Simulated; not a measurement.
**MoIr4: what a guessed cell relaxes into**

The task: take a trial cell of MoIr4 to zero force and stress.

Program: an electronic-structure code. Level of theory: DFT PBE, scalar-relativistic, plane waves, PAW. These are calculated values, not measurements.

## Step 1: The structure to begin with

It takes space group P-6m2 (No. 187, hexagonal). Conventional cell: a = 3.476 Å, b = 3.476 Å, c = 7.100 Å, α = 90.00°, β = 90.00°, γ = 120.00°. Mo (site symmetry -6m2) has 6 Ir at 2.01 Å as nearest neighbours. Ir (site symmetry -6m2) has 3 Ir at 2.01 Å and 3 Mo at 2.01 Å as nearest neighbours. Ir (site symmetry 3m) has 2 Ir at 2.29 to 2.41 Å as nearest neighbours.

Structure file:

```xyz
5
Lattice="3.4761 0.0000 0.0000 -1.7380 3.0104 0.0000 0.0000 0.0000 7.0996" Properties=species:S:1:pos:R:3 pbc="T T T"
Mo    1.7380    1.0035    3.5498
Ir    0.0000    2.0069    3.5498
Ir    0.0000    0.0000    1.1429
Ir    0.0000    0.0000    5.9566
Ir    0.0000    0.0000    3.5498
```

Recipe of the guess: random cell by space group and Wyckoff sites (P-6m2, No. 187). The dimensions are guesses.

## Step 2: Probe: one point on a coarse mesh

File input.yaml:

```yaml
crystal:
  lattice:
    - [3.47605579, 0.0, 0.0]
    - [-1.73802789, 3.01035262, 0.0]
    - [0.0, 0.0, 7.09959003]
  atoms:
    - { symbol: Mo, position: [0.66666667, 0.33333333, 0.5] }
    - { symbol: Ir, position: [0.33333333, 0.66666667, 0.5] }
    - { symbol: Ir, position: [0.0, 0.0, 0.16098778] }
    - { symbol: Ir, position: [0.0, 0.0, 0.83901222] }
    - { symbol: Ir, position: [0.0, 0.0, 0.5] }
basis:
  ecutwfc: 420
kpoints:
  mp_grid: { grid: [6, 6, 4] }
hamiltonian:
  xc: pbe
scf:
  occupations: { method: gaussian, width: 0.1 }
  lower_state_search: "off"
output:
  forces: true
  stress: true
  eigenvalues: true
```

Launch:

```console
> dft run input.yaml --threads 1 --pin off --max-ram 2560MiB --backend cpu --events-out ev --progress --plain --runs-dir out
```

Standard output, cut to the lines that bear on the results:

```text
Warning: RAYON_NUM_THREADS=1 ignored (pool sized by the plan → 1); use --threads N
[...]
Pseudopotentials: kind: paw
Pseudopotential: Mo, paw, valence charge 14, recommended cutoff 420 eV (normal), Mo.paw
Pseudopotential: Ir, paw, valence charge 17, recommended cutoff 420 eV (normal), Ir.paw
Functional definition: PBE
[...]
Crystal: 5 atoms, lattice volume = 74.291 Å³
Basis set: ecut = 420 eV, 1445 PW (Γ), exchange–correlation on 48×48×96 points (8 copies of the dense FFT grid, shifted against one another)
Bands: 50, of which v1, the nominal top of the filled ones, is band 41 counted from 1 (40 counted from 0)
Symmetry: 12 space group operations
Space group: P-6m2 (ITA 187), of the structure as read, at distance tolerance 4.2e-5 Å
[...]
SCF converged after 9 iterations
Free energy (F): -52651.722026 eV
[...]
E sigma→0 (E₀):  -52651.698990 eV
Entropy (-TS):   -0.046072 eV (-9.214 meV/atom)
Fermi energy:    23.676576 eV
[...]
--- Forces (eV/Å), atoms counted from 1 ---
  atom   1  Mo     0.00000000     0.00000000     0.00000000
  atom   2  Ir     0.00000000     0.00000000     0.00000000
  atom   3  Ir    -0.00000000    -0.00000000    -1.33039868
  atom   4  Ir     0.00000000    -0.00000000     1.33039868
  atom   5  Ir     0.00000000    -0.00000000    -0.00000000
[...]
--- Stress (GPa, compression-positive) ---
      377.167485      -0.000000       0.000000
       -0.000000     377.167485       0.000000
        0.000000       0.000000      53.552406
  P = ⅓ Tr σ = 269.2958 GPa (2692.958 kbar)
--- Band table (eV; the first three rows and the last of 21) ---
[...]
```

It took 5.6 s on 1 thread of Arm Neoverse V2, shared host; peak memory 0.33 GiB.

From the probe: pressure 269.3 GPa, largest force 1.33 eV/Å, gap on this mesh none (metal). A cheap, loose relaxation comes first.

(Continued in part 2 of 3.)
